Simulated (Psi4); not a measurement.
# ZrO (SMILES [O][Zr]) at r2SCAN/def2-SVP (core potential, sweep point 8)

What is the vertical ionisation energy of ZrO at r2SCAN/def2-SVP (core potential, sweep point 8)? 

The results are computed with Psi4 1.11.

## Step 1: The system as given

The species is ZrO (2 atoms), meant as a singlet with charge 0. SMILES: `[O][Zr]`. The bond length is the measured one.

Bond lengths: O1–Zr2 1.712 Å.

## Step 2: The energy at r2SCAN/def2-SVP (core potential, sweep point 8)

calc.inp

```
memory 1600 MB

molecule mol {
  0 1
  O      0.00000000     0.00000000     0.00000000
  Zr     0.00000000     0.00000000     3.23445523
  units au
  symmetry c1
}

set basis def2-SVP
set puream true
set scf_type pk
set dft_radial_points 99
set dft_spherical_points 590

energy_value, wavefunction = energy("r2scan", return_wfn=True)
```

Command:

```bash
$ psi4 -i calc.inp -o calc.out -n 1
```

calc.out:

```text
[...]
    !!!  WARNING: ECP capability is in beta. Please check occupations closely.  !!!
[...]
  Running in c1 symmetry.
[...]
  Nuclear repulsion =   29.680423185205132
[...]
  Multiplicity = 1
[...]
  Nalpha       = 10
  Nbeta        = 10
[...]
    Number of basis functions: 45
[...]
   @RKS iter   1:  -121.68301869204183   -8.32640e-02   2.06395e-02 ADIIS/DIIS
[...]
   @RKS iter  11:  -122.14451066876580   -2.64012e-09   2.28549e-07 DIIS
[...]
    Orbital Energies [Eh]
    ---------------------
    Doubly Occupied:
       1A    -18.975294     2A     -2.144362     3A     -1.306870
       4A     -1.286623     5A     -1.286622     6A     -0.827162
       7A     -0.330903     8A     -0.330903     9A     -0.324683
      10A     -0.172223
[...]
  @RKS Final Energy:  -122.14451066876580
   => Energetics <=
    Nuclear Repulsion Energy =             29.6804231852051323
    One-Electron Energy =                -240.4574626324138649
    Two-Electron Energy =                 102.9254064192010532
    DFT Exchange-Correlation Energy =     -14.2928776407581317
    Empirical Dispersion Energy =           0.0000000000000000
    VV10 Nonlocal Energy =                  0.0000000000000000
    Total Energy =                       -122.1445106687658040
[...]
 Multipole Moments:
 ------------------------------------------------------------------------------------
     Multipole            Electronic (a.u.)      Nuclear  (a.u.)        Total (a.u.)
 ------------------------------------------------------------------------------------
 L = 1.  Multiply by 2.5417464519 to convert [e a0] to [Debye]
 Dipole X            :          0.0000022            0.0000000            0.0000022
 Dipole Y            :         -0.0000000            0.0000000           -0.0000000
 Dipole Z            :         17.0310141          -16.1050989            0.9259152
 Magnitude           :                                                    0.9259152
[...]
```

It took 4.2 s on 1 thread of AMD EPYC 9R45 (Zen 5), shared host; peak memory 0.56 GiB.

## Step 3: The doublet cation, same level

input.dat

```
memory 1.6 GB

molecule mol {
  1 2
  O      0.00000000     0.00000000     0.00000000
  Zr     0.00000000     0.00000000     3.23445523
  units bohr
  symmetry c1
}

set globals {
  basis def2-SVP
  reference uks
  puream true
  scf_type pk
  dft_radial_points 99
  dft_spherical_points 590
  maxiter 150
}

energy('r2scan')
print_variables()
```

Command:

```bash
$ psi4 -n 1 input.dat output.dat
```

output.dat:

```text
[...]
    !!!  WARNING: ECP capability is in beta. Please check occupations closely.  !!!
[...]
  Running in c1 symmetry.
[...]
  Nuclear repulsion =   29.680423185205132
[...]
  Multiplicity = 2
[...]
  Nalpha       = 10
  Nbeta        = 9
[...]
    Number of basis functions: 45
[...]
   @UKS iter   1:  -121.50656253702799    9.31922e-02   2.11649e-02 DIIS/ADIIS
[...]
   @UKS iter  13:  -121.91296706448952   -3.68903e-07   8.50016e-07 DIIS
[...]
   @S^2 Observed:                7.590268626E-01
[...]
    Orbital Energies [Eh]
    ---------------------
    Alpha Occupied:
       1A    -19.152684     2A     -2.310017     3A     -1.486689
       4A     -1.462109     5A     -1.455509     6A     -1.000986
       7A     -0.508397     8A     -0.505671     9A     -0.499842
      10A     -0.374452
    Alpha Virtual:
      11A     -0.336359    12A     -0.314677    13A     -0.269322
      14A     -0.265014    15A     -0.213938    16A     -0.162320
      17A     -0.155090    18A     -0.077627    19A     -0.051055
      20A      0.021355    21A      0.034335    22A      0.037225
      23A      0.039992    24A      0.064666    25A      0.065891
[...]
  @UKS Final Energy:  -121.91296706448952
   => Energetics <=
    Nuclear Repulsion Energy =             29.6804231852051323
    One-Electron Energy =                -236.9066345515683452
    Two-Electron Energy =                  99.6225936078109839
    DFT Exchange-Correlation Energy =     -14.3093493059373049
    Empirical Dispersion Energy =           0.0000000000000000
    VV10 Nonlocal Energy =                  0.0000000000000000
    Total Energy =                       -121.9129670644895214
[...]
 Multipole Moments:
 ------------------------------------------------------------------------------------
     Multipole            Electronic (a.u.)      Nuclear  (a.u.)        Total (a.u.)
 ------------------------------------------------------------------------------------
 L = 1.  Multiply by 2.5417464519 to convert [e a0] to [Debye]
 Dipole X            :         -0.0000252            0.0000000           -0.0000252
 Dipole Y            :         -0.0000006            0.0000000           -0.0000006
 Dipole Z            :         18.4684149          -16.1050989            2.3633159
 Magnitude           :                                                    2.3633159
[...]
```

Wall time 6.6 s (1 thread of AMD EPYC 9R45 (Zen 5), shared host); peak memory 0.56 GiB.

## Step 4: Results

Level: r2SCAN/def2-SVP (core potential, sweep point 8).

| quantity | value |
| --- | --- |
| singlet ZrO: total energy | -122.14451 Eh |
| singlet ZrO: dipole moment | 2.35 D |
| singlet ZrO: HOMO energy | -4.69 eV |
| singlet ZrO: LUMO energy | -4.21 eV |
| singlet ZrO: HOMO–LUMO gap | 0.48 eV |
| doublet cation: total energy | -121.91297 Eh |
| doublet cation: HOMO energy (highest over α and β) | -10.19 eV |
| doublet cation: LUMO energy (lowest over α and β) | -9.15 eV |
| doublet cation: ⟨S²⟩ | 0.759 |
| vertical ionisation energy (to the doublet cation) | 6.301 eV |

The vertical ionisation energy comes to 6.30 eV (145 kcal/mol). The negative HOMO energy of the first species, 4.69 eV, lies 1.61 eV below that difference.
